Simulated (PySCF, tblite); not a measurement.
# C₉H₈: diradical character, part 2 of 3

tblite 0.8.0 and PySCF 2.14.0. Atoms count from 0. Earlier steps stand in the parts before.

### Step 9. Diradical character (C9H8 (triplet)): CASSCF and SC-NEVPT2/ANO-RCC-VDZP, X2C (6,6), geometry of multiplicity 1

What the job is given:

```
{"job": {"kind": "cas", "basis": "ANO-RCC-VDZP", "active": "natural", "max": 6, "x2c": true}, "charge": 0, "high_spin_multiplicity": 3}
C     -2.592378     0.813288     0.743507
C     -1.538297     0.208572     0.269968
C     -0.115006     0.099717     0.069373
C      0.764726     1.067481     0.583565
C      2.134447     0.947901     0.383221
C      2.647612    -0.136920    -0.331866
C      1.782758    -1.102217    -0.846155
C      0.409995    -0.985860    -0.647797
C     -2.852822    -0.450884    -0.017464
H     -3.044510     1.633388     1.294382
H      0.358073     1.913617     1.142278
H      2.811155     1.704976     0.786708
H      3.725184    -0.228374    -0.487638
H      2.181594    -1.951558    -1.405844
H     -0.276790    -1.736337    -1.046186
H     -3.277478    -0.402811    -1.034002
H     -3.132262    -1.369921     0.524030
```

Method: CASSCF and SC-NEVPT2/ANO-RCC-VDZP spin states, scalar X2C, gas phase.

Output:

```text
start orbitals: natural orbitals of the high-spin HF determinant (converged)
active space: 6 electrons in 6 orbitals, 28 closed; orbitals optimised for multiplicities 3 1
macro   0  E = -345.6081519812  dE =  0.000e+00  |g| = 1.707e-01
macro   1  E = -345.6137700098  dE = -5.618e-03  |g| = 5.782e-02
macro   2  E = -345.6146257557  dE = -8.557e-04  |g| = 1.959e-02
macro   3  E = -345.6147876060  dE = -1.619e-04  |g| = 9.889e-03
macro   4  E = -345.6149530641  dE = -1.655e-04  |g| = 1.017e-02
macro   5  E = -345.6150682859  dE = -1.152e-04  |g| = 1.311e-02
macro   6  E = -345.6154074085  dE = -3.391e-04  |g| = 3.702e-02
macro   7  E = -345.6158366027  dE = -4.292e-04  |g| = 3.067e-02
macro   8  E = -345.6165566924  dE = -7.201e-04  |g| = 3.761e-02
macro   9  E = -345.6168037016  dE = -2.470e-04  |g| = 2.192e-02
macro  10  E = -345.6170622884  dE = -2.586e-04  |g| = 6.057e-03
macro  11  E = -345.6171299148  dE = -6.763e-05  |g| = 5.151e-03
macro  12  E = -345.6172125876  dE = -8.267e-05  |g| = 5.790e-03
macro  13  E = -345.6166165371  step rejected
macro  14  E = -345.6174352876  dE = -2.227e-04  |g| = 1.556e-02
macro  15  E = -345.6171748205  step rejected
macro  16  E = -345.6175610123  dE = -1.257e-04  |g| = 2.225e-02
macro  17  E = -345.6177406177  dE = -1.796e-04  |g| = 1.030e-02
macro  18  E = -345.6179966885  dE = -2.561e-04  |g| = 1.562e-02
macro  19  E = -345.6183109932  dE = -3.143e-04  |g| = 2.686e-02
macro  20  E = -345.6188961486  dE = -5.852e-04  |g| = 5.089e-02
macro  21  E = -345.6192544171  dE = -3.583e-04  |g| = 2.793e-02
macro  22  E = -345.6195728732  dE = -3.185e-04  |g| = 1.090e-02
macro  23  E = -345.6196270442  dE = -5.417e-05  |g| = 4.310e-03
macro  24  E = -345.6196348869  dE = -7.843e-06  |g| = 2.790e-03
macro  25  E = -345.6196383668  dE = -3.480e-06  |g| = 1.558e-03
macro  26  E = -345.6196395506  dE = -1.184e-06  |g| = 1.077e-03
macro  27  E = -345.6196401367  dE = -5.861e-07  |g| = 5.349e-04
macro  28  E = -345.6196402223  dE = -8.560e-08  |g| = 2.375e-04
CASSCF converged, mean energy = -345.6196402223
2S+1 = 3  root 0  E(CAS) = -345.55777995  E(NEVPT2) = -346.70201694  occupations 1.910 1.867 1.088 0.914 0.132 0.088
2S+1 = 3  root 1  E(CAS) = -345.49674261  E(NEVPT2) = -346.64116308  occupations 1.892 1.580 1.370 0.649 0.405 0.104
2S+1 = 1  root 0  E(CAS) = -345.68150049  E(NEVPT2) = -346.82992229  occupations 1.941 1.934 1.894 0.111 0.064 0.055
2S+1 = 1  root 1  E(CAS) = -345.46041653  E(NEVPT2) = -346.61552013  occupations 1.907 1.390 1.332 0.816 0.470 0.085
2S+1 = 1  root 2  E(CAS) = -345.42869550  E(NEVPT2) = -346.59149987  occupations 1.854 1.741 1.236 0.820 0.217 0.132
D(spin-spin) = -0.1786 cm-1, E/D = 0.088
D(spin-orbit) = -0.0000 cm-1, D(total) = -0.1786 cm-1, E/D = 0.088
```

Run time: 57 s. Hardware: 1 thread of Intel Xeon Platinum 8259CL at 2.50GHz, shared host.

In short:

```
                   quantity           value
low less high spin (NEVPT2)  -80.3 kcal/mol
         diradical index y0            0.11
               zero-field D     -0.179 cm⁻¹
```

### Step 10. Diradical character (C₉H₈ (triplet)): CASSCF and SC-NEVPT2/ANO-RCC-VDZP, X2C (8,8) in water, geometry of multiplicity 1

The job, as its differences from that of step 9:

```diff
@@ -1,2 +1,2 @@
-{"job": {"kind": "cas", "basis": "ANO-RCC-VDZP", "active": "natural", "max": 6, "x2c": true}, "charge": 0, "high_spin_multiplicity": 3}
+{"job": {"kind": "cas", "basis": "ANO-RCC-VDZP", "active": "natural", "max": 8, "x2c": true, "conv": 0.001, "solvent": "water"}, "charge": 0, "high_spin_multiplicity": 3}
 C     -2.592378     0.813288     0.743507
```

Level: CASSCF and SC-NEVPT2/ANO-RCC-VDZP spin states, scalar X2C, IEF-PCM water.

Output:

```text
start orbitals: natural orbitals of the high-spin HF determinant (converged)
active space: 8 electrons in 8 orbitals, 27 closed; orbitals optimised for multiplicities 3 1
macro   0  E = -345.6532815657  dE =  0.000e+00  |g| = 1.779e-01
macro   1  E = -345.6589160059  dE = -5.634e-03  |g| = 5.672e-02
macro   2  E = -345.6596248003  dE = -7.088e-04  |g| = 1.519e-02
macro   3  E = -345.6596825874  dE = -5.779e-05  |g| = 5.888e-03
macro   4  E = -345.6596940703  dE = -1.148e-05  |g| = 2.404e-03
macro   5  E = -345.6596949030  dE = -8.327e-07  |g| = 8.866e-04
CASSCF converged, mean energy = -345.6596949030
2S+1 = 3  root 0  E(CAS) = -345.60078776  E(NEVPT2) = -346.70758544  occupations 1.940 1.860 1.828 1.145 0.858 0.174 0.140 0.057
2S+1 = 3  root 1  E(CAS) = -345.55000373  occupations 1.925 1.816 1.588 1.412 0.590 0.430 0.173 0.067
2S+1 = 1  root 0  E(CAS) = -345.71860205  E(NEVPT2) = -346.83625192  occupations 1.962 1.926 1.901 1.876 0.130 0.100 0.070 0.035
2S+1 = 1  root 1  E(CAS) = -345.54071249  occupations 1.927 1.854 1.459 1.405 0.643 0.520 0.126 0.067
2S+1 = 1  root 2  E(CAS) = -345.48276490  occupations 1.911 1.860 1.694 1.161 0.917 0.243 0.139 0.075
D(spin-spin) = -0.1497 cm-1, E/D = 0.221
D(spin-orbit) = 0.0000 cm-1, D(total) = -0.1497 cm-1, E/D = 0.221
```

It took 47 s on 1 thread of Intel Xeon Platinum 8259CL at 2.50GHz, shared host.

The solvent's field is frozen at that of the high-spin determinant; only differences between these total energies have meaning.

In short:

```csv
quantity,value
low less high spin (NEVPT2),-80.7 kcal/mol
diradical index y0,0.13
zero-field D,-0.150 cm⁻¹
```

### Step 11. Diradical character (C₉H₈ (triplet)): PBE00/def2-SVP, geometry of multiplicity 1

The job, as its differences from that of step 10:

```diff
@@ -1,2 +1,2 @@
-{"job": {"kind": "cas", "basis": "ANO-RCC-VDZP", "active": "natural", "max": 8, "x2c": true, "conv": 0.001, "solvent": "water"}, "charge": 0, "high_spin_multiplicity": 3}
+{"job": {"kind": "bs", "xc": "PBE00", "basis": "def2-SVP", "rks": true, "grid": 1}, "charge": 0, "high_spin_multiplicity": 3}
 C     -2.592378     0.813288     0.743507
```

Level: PBE00/def2-SVP high-spin, broken-symmetry and restricted single points, gas phase.

Output:

```text
KeyError: "LibXCFunctional: name 'PBE00' not found."
```

It took 0.2 s on 1 thread of Intel Xeon Platinum 8259CL at 2.50GHz, shared host.

**What went wrong.** No functional is called PBE00: the name is misspelt. The remedy is to type the name correctly.

### Step 12. Diradical character (C9H8 (triplet)): CASSCF and SC-NEVPT2/def2-SVP (6,6), geometry of multiplicity 3

What the job is given:

```
{"job": {"kind": "cas", "basis": "def2-SVP", "active": "natural", "max": 6}, "charge": 0, "high_spin_multiplicity": 3}
C     -2.639121     0.850456     0.770825
C     -1.494406     0.166573     0.238755
C     -0.146605     0.063164     0.048628
C      0.758103     1.058559     0.578417
C      2.116706     0.947887     0.384903
C      2.658707    -0.135840    -0.332828
C      1.796269    -1.121472    -0.861025
C      0.436169    -1.037708    -0.684238
C     -2.839929    -0.397181     0.017535
H     -3.092646     1.667651     1.319330
H      0.337845     1.898811     1.135232
H      2.783990     1.711103     0.793765
H      3.737605    -0.213847    -0.480275
H      2.217600    -1.962261    -1.418191
H     -0.229090    -1.801380    -1.093627
H     -3.281513    -0.355113    -0.994217
H     -3.133683    -1.315343     0.557090
```

With the program's defaults for keys left out, this is: CASSCF and SC-NEVPT2/def2-SVP spin states, gas phase.

Output:

```text
start orbitals: natural orbitals of the high-spin HF determinant (converged)
active space: 6 electrons in 6 orbitals, 28 closed; orbitals optimised for multiplicities 3 1
macro   0  E = -345.1208529824  dE =  0.000e+00  |g| = 1.362e-01
macro   1  E = -345.1254099925  dE = -4.557e-03  |g| = 5.019e-02
macro   2  E = -345.1263107363  dE = -9.007e-04  |g| = 1.984e-02
macro   3  E = -345.1265063411  dE = -1.956e-04  |g| = 1.183e-02
macro   4  E = -345.1266369048  dE = -1.306e-04  |g| = 6.597e-03
macro   5  E = -345.1266807937  dE = -4.389e-05  |g| = 5.434e-03
macro   6  E = -345.1270766537  dE = -3.959e-04  |g| = 4.017e-02
macro   7  E = -345.1268893864  step rejected
macro   8  E = -345.1272977398  dE = -2.211e-04  |g| = 5.724e-02
macro   9  E = -345.1239977257  step rejected
macro  10  E = -345.1277249636  dE = -4.272e-04  |g| = 8.039e-02
macro  11  E = -345.1284837205  dE = -7.588e-04  |g| = 9.224e-02
macro  12  E = -345.1302989912  dE = -1.815e-03  |g| = 6.523e-02
macro  13  E = -345.1313622119  dE = -1.063e-03  |g| = 2.145e-02
macro  14  E = -345.1315497107  dE = -1.875e-04  |g| = 1.786e-02
macro  15  E = -345.1317875638  dE = -2.379e-04  |g| = 2.400e-02
macro  16  E = -345.1321194707  dE = -3.319e-04  |g| = 3.786e-02
macro  17  E = -345.1323607680  dE = -2.413e-04  |g| = 1.128e-02
macro  18  E = -345.1324016488  dE = -4.088e-05  |g| = 4.841e-03
macro  19  E = -345.1324156518  dE = -1.400e-05  |g| = 3.897e-03
macro  20  E = -345.1324319091  dE = -1.626e-05  |g| = 3.548e-03
macro  21  E = -345.1324383906  dE = -6.482e-06  |g| = 2.463e-03
macro  22  E = -345.1324402741  dE = -1.883e-06  |g| = 8.416e-04
macro  23  E = -345.1324405119  dE = -2.378e-07  |g| = 2.770e-04
macro  24  E = -345.1324405657  dE = -5.385e-08  |g| = 1.789e-04
CASSCF converged, mean energy = -345.1324405657
2S+1 = 3  root 0  E(CAS) = -345.09509515  E(NEVPT2) = -346.19652354  occupations 1.925 1.900 1.036 0.966 0.100 0.073
2S+1 = 3  root 1  E(CAS) = -345.00406338  E(NEVPT2) = -346.11303657  occupations 1.894 1.561 1.316 0.735 0.396 0.099
2S+1 = 1  root 0  E(CAS) = -345.16978598  E(NEVPT2) = -346.28095588  occupations 1.939 1.928 1.812 0.192 0.070 0.059
2S+1 = 1  root 1  E(CAS) = -344.98800948  E(NEVPT2) = -346.09683185  occupations 1.876 1.573 1.137 1.000 0.308 0.105
2S+1 = 1  root 2  E(CAS) = -344.96256325  E(NEVPT2) = -346.07897836  occupations 1.829 1.474 1.208 1.021 0.329 0.139
D(spin-spin) = -0.1654 cm-1, E/D = 0.012
D(spin-orbit) = -0.0000 cm-1, D(total) = -0.1654 cm-1, E/D = 0.012
```

Run time: 28 s. Hardware: 1 thread of Intel Xeon Platinum 8259CL at 2.50GHz, shared host.

In short:

```
                   quantity           value
                 J (CASSCF)      -8196 cm⁻¹
                 J (NEVPT2)      -9265 cm⁻¹
low less high spin (NEVPT2)  -53.0 kcal/mol
         diradical index y0            0.19
               zero-field D     -0.165 cm⁻¹
```

### Step 13. Diradical character (C9H8 (triplet)): CASSCF and SC-NEVPT2/def2-SVP (8,8), geometry of multiplicity 3

The job, as its differences from that of step 12:

```diff
@@ -1,2 +1,2 @@
-{"job": {"kind": "cas", "basis": "def2-SVP", "active": "natural", "max": 6}, "charge": 0, "high_spin_multiplicity": 3}
+{"job": {"kind": "cas", "basis": "def2-SVP", "active": "natural", "max": 8}, "charge": 0, "high_spin_multiplicity": 3}
 C     -2.639121     0.850456     0.770825
```

Level: CASSCF and SC-NEVPT2/def2-SVP spin states, gas phase.

Output:

```text
start orbitals: natural orbitals of the high-spin HF determinant (converged)
active space: 8 electrons in 8 orbitals, 27 closed; orbitals optimised for multiplicities 3 1
macro   0  E = -345.1626571884  dE =  0.000e+00  |g| = 1.269e-01
macro   1  E = -345.1664135852  dE = -3.756e-03  |g| = 4.043e-02
macro   2  E = -345.1668095925  dE = -3.960e-04  |g| = 1.178e-02
macro   3  E = -345.1668281900  dE = -1.860e-05  |g| = 3.612e-03
macro   4  E = -345.1668303924  dE = -2.202e-06  |g| = 9.707e-04
macro   5  E = -345.1668304984  dE = -1.060e-07  |g| = 2.425e-04
macro   6  E = -345.1668305067  dE = -8.320e-09  |g| = 4.899e-05
CASSCF converged, mean energy = -345.1668305067
2S+1 = 3  root 0  E(CAS) = -345.13080728  E(NEVPT2) = -346.19905262  occupations 1.947 1.887 1.883 1.049 0.954 0.119 0.113 0.049
2S+1 = 3  root 1  E(CAS) = -345.04641894  occupations 1.923 1.768 1.587 1.425 0.621 0.374 0.233 0.070
2S+1 = 1  root 0  E(CAS) = -345.20285373  E(NEVPT2) = -346.28414669  occupations 1.958 1.914 1.900 1.795 0.211 0.100 0.083 0.038
2S+1 = 1  root 1  E(CAS) = -345.04154618  occupations 1.922 1.847 1.389 1.383 0.757 0.493 0.141 0.069
2S+1 = 1  root 2  E(CAS) = -345.02686069  occupations 1.916 1.877 1.613 1.172 0.932 0.296 0.124 0.071
D(spin-spin) = -0.1543 cm-1, E/D = 0.042
D(spin-orbit) = -0.0000 cm-1, D(total) = -0.1543 cm-1, E/D = 0.042
```

Run time: 12 s. Hardware: 1 thread of Intel Xeon Platinum 8259CL at 2.50GHz, shared host.

From this job:

```
                   quantity           value
                 J (CASSCF)      -7906 cm⁻¹
                 J (NEVPT2)      -9338 cm⁻¹
low less high spin (NEVPT2)  -53.4 kcal/mol
         diradical index y0            0.21
               zero-field D     -0.154 cm⁻¹
```

### Step 14. Diradical character (C9H8 (triplet)): CASSCF and SC-NEVPT2/def2-SVP (2,2), geometry of multiplicity 3

The job, as its differences from that of step 13:

```diff
@@ -1,2 +1,2 @@
-{"job": {"kind": "cas", "basis": "def2-SVP", "active": "natural", "max": 8}, "charge": 0, "high_spin_multiplicity": 3}
+{"job": {"kind": "cas", "basis": "def2-SVP", "active": "magnetic"}, "charge": 0, "high_spin_multiplicity": 3}
 C     -2.639121     0.850456     0.770825
```

Method: CASSCF and SC-NEVPT2/def2-SVP spin states, gas phase.

Output:

```text
start orbitals: natural orbitals of the high-spin HF determinant (converged)
active space: 2 electrons in 2 orbitals, 30 closed; orbitals optimised for multiplicities 3 1
macro   0  E = -345.0630264652  dE =  0.000e+00  |g| = 1.703e-01
macro   1  E = -345.0720597844  dE = -9.033e-03  |g| = 7.580e-02
macro   2  E = -345.0746648131  dE = -2.605e-03  |g| = 4.274e-02
macro   3  E = -345.0755842971  dE = -9.195e-04  |g| = 3.345e-02
macro   4  E = -345.0771915583  dE = -1.607e-03  |g| = 4.814e-02
macro   5  E = -345.0779924261  dE = -8.009e-04  |g| = 3.947e-02
macro   6  E = -345.0782931734  dE = -3.007e-04  |g| = 1.364e-02
macro   7  E = -345.0783297849  dE = -3.661e-05  |g| = 4.649e-03
macro   8  E = -345.0783330580  dE = -3.273e-06  |g| = 2.379e-03
macro   9  E = -345.0783337240  dE = -6.660e-07  |g| = 6.948e-04
macro  10  E = -345.0783338021  dE = -7.810e-08  |g| = 2.284e-04
CASSCF converged, mean energy = -345.0783338021
2S+1 = 3  root 0  E(CAS) = -345.03499513  E(NEVPT2) = -346.18268897  occupations 1.000 1.000
2S+1 = 1  root 0  E(CAS) = -345.12167247  E(NEVPT2) = -346.28267073  occupations 1.854 0.146
2S+1 = 1  root 1  E(CAS) = -344.82989403  E(NEVPT2) = -346.13911448  occupations 1.116 0.884
2S+1 = 1  root 2  E(CAS) = -344.72665547  E(NEVPT2) = -346.03101739  occupations 1.858 0.142
D(spin-spin) = -0.2599 cm-1, E/D = 0.051
D(spin-orbit) = 0.0000 cm-1, D(total) = -0.2599 cm-1, E/D = 0.051
```

It took 11 s on 1 thread of Intel Xeon Platinum 8259CL at 2.50GHz, shared host.

In short:

```
                   quantity           value
low less high spin (NEVPT2)  -62.7 kcal/mol
         diradical index y0            0.15
               zero-field D     -0.260 cm⁻¹
```

### Step 15. Diradical character (C₉H₈ (triplet)): BHandHLYP/def2-SVP, geometry of multiplicity 3

The job, as its differences from that of step 14:

```diff
@@ -1,2 +1,2 @@
-{"job": {"kind": "cas", "basis": "def2-SVP", "active": "magnetic"}, "charge": 0, "high_spin_multiplicity": 3}
+{"job": {"kind": "bs", "xc": "BHandHLYP", "basis": "def2-SVP", "rks": true, "grid": 1}, "charge": 0, "high_spin_multiplicity": 3}
 C     -2.639121     0.850456     0.770825
```

Method: BHandHLYP/def2-SVP high-spin, broken-symmetry and restricted single points, gas phase.

Output:

```text
high-spin state, multiplicity 3
final grid: 66400 points
cycle   1  E = -347.1177152450  dE = -2.245e-02  |g| = 5.969e-02  |ddm| = 7.912e-01
cycle   2  E = -347.1223518543  dE = -4.637e-03  |g| = 4.161e-02  |ddm| = 1.587e-01
cycle   3  E = -347.1241853736  dE = -1.834e-03  |g| = 2.029e-02  |ddm| = 6.672e-02
cycle   4  E = -347.1261151781  dE = -1.930e-03  |g| = 9.883e-03  |ddm| = 1.086e-01
cycle   5  E = -347.1264044891  dE = -2.893e-04  |g| = 5.468e-03  |ddm| = 4.211e-02
cycle   6  E = -347.1264670072  dE = -6.252e-05  |g| = 1.704e-03  |ddm| = 1.998e-02
cycle   7  E = -347.1264746702  dE = -7.663e-06  |g| = 8.748e-04  |ddm| = 6.790e-03
cycle   8  E = -347.1264761681  dE = -1.498e-06  |g| = 4.310e-04  |ddm| = 2.639e-03
cycle   9  E = -347.1264766573  dE = -4.892e-07  |g| = 1.474e-04  |ddm| = 1.849e-03
cycle  10  E = -347.1264766841  dE = -2.683e-08  |g| = 1.111e-04  |ddm| = 4.218e-04
cycle  11  E = -347.1264766980  dE = -1.385e-08  |g| = 3.416e-05  |ddm| = 2.277e-04
cycle  12  E = -347.1264767015  dE = -3.521e-09  |g| = 2.187e-05  |ddm| = 1.393e-04
converged SCF energy = -347.1264767015

broken-symmetry state, M_S = 0, start: spins of the second site flipped
final grid: 66400 points
cycle   1  E = -347.1700814900  dE = -5.475e-02  |g| = 5.375e-02  |ddm| = 4.793e-01
cycle   2  E = -347.1812492131  dE = -1.117e-02  |g| = 3.032e-02  |ddm| = 2.023e-01
cycle   3  E = -347.1848287494  dE = -3.580e-03  |g| = 2.320e-02  |ddm| = 1.211e-01
cycle   4  E = -347.1864603952  dE = -1.632e-03  |g| = 9.854e-03  |ddm| = 9.521e-02
cycle   5  E = -347.1869168380  dE = -4.564e-04  |g| = 7.352e-03  |ddm| = 4.361e-02
cycle   6  E = -347.1871638219  dE = -2.470e-04  |g| = 5.789e-03  |ddm| = 3.223e-02
cycle   7  E = -347.1873936289  dE = -2.298e-04  |g| = 3.688e-03  |ddm| = 4.143e-02
cycle   8  E = -347.1874857661  dE = -9.214e-05  |g| = 2.590e-03  |ddm| = 2.419e-02
cycle   9  E = -347.1875633290  dE = -7.756e-05  |g| = 1.963e-03  |ddm| = 2.738e-02
cycle  10  E = -347.1876198044  dE = -5.648e-05  |g| = 1.511e-03  |ddm| = 2.808e-02
cycle  11  E = -347.1876562193  dE = -3.641e-05  |g| = 9.382e-04  |ddm| = 2.985e-02
cycle  12  E = -347.1876681472  dE = -1.193e-05  |g| = 5.312e-04  |ddm| = 1.876e-02
cycle  13  E = -347.1876708498  dE = -2.703e-06  |g| = 2.997e-04  |ddm| = 8.629e-03
cycle  14  E = -347.1876714140  dE = -5.642e-07  |g| = 1.687e-04  |ddm| = 3.948e-03
cycle  15  E = -347.1876715144  dE = -1.003e-07  |g| = 1.056e-04  |ddm| = 1.540e-03
cycle  16  E = -347.1876715318  dE = -1.744e-08  |g| = 6.209e-05  |ddm| = 5.818e-04
cycle  17  E = -347.1876715352  dE = -3.407e-09  |g| = 2.881e-05  |ddm| = 1.360e-04
converged SCF energy = -347.1876715352

<S^2> high spin = 2.1023, broken symmetry = 0.1274
E(HS) - E(BS) = 13430.71 cm-1
J_noodleman = -13430.71 cm-1
J_unprojected = -6715.36 cm-1
J_yamaguchi = -6800.85 cm-1

restricted closed-shell singlet
final grid: 66400 points
cycle   1  E = -347.0853750497  dE =  5.064e-02  |g| = 5.766e-01  |ddm| = 1.128e+00
cycle   2  E = -346.9388064597  dE =  1.466e-01  |g| = 9.402e-01  |ddm| = 1.731e+00
cycle   3  E = -347.1864029139  dE = -2.476e-01  |g| = 4.551e-02  |ddm| = 1.014e+00
cycle   4  E = -347.1869362664  dE = -5.334e-04  |g| = 4.079e-02  |ddm| = 1.058e-01
cycle   5  E = -347.1874300578  dE = -4.938e-04  |g| = 8.197e-03  |ddm| = 5.804e-02
cycle   6  E = -347.1874573890  dE = -2.733e-05  |g| = 4.110e-03  |ddm| = 1.569e-02
cycle   7  E = -347.1874635091  dE = -6.120e-06  |g| = 9.068e-04  |ddm| = 7.221e-03
cycle   8  E = -347.1874638179  dE = -3.088e-07  |g| = 4.222e-04  |ddm| = 2.015e-03
cycle   9  E = -347.1874638730  dE = -5.513e-08  |g| = 1.392e-04  |ddm| = 6.037e-04
cycle  10  E = -347.1874638809  dE = -7.889e-09  |g| = 6.789e-05  |ddm| = 2.696e-04
converged SCF energy = -347.1874638809
```

Wall time 43 s (1 thread of Intel Xeon Platinum 8259CL at 2.50GHz, shared host).

J and the spin gap of this run are not to be taken as properties: the broken-symmetry state has ⟨S²⟩ 0.13 where antiparallel sites give about 1.0, so the electrons meant to stay apart are largely paired.

In short:

```csv
quantity,value
closed shell less high spin,-38.3 kcal/mol
```

(Part 2 of 3 ends here.)
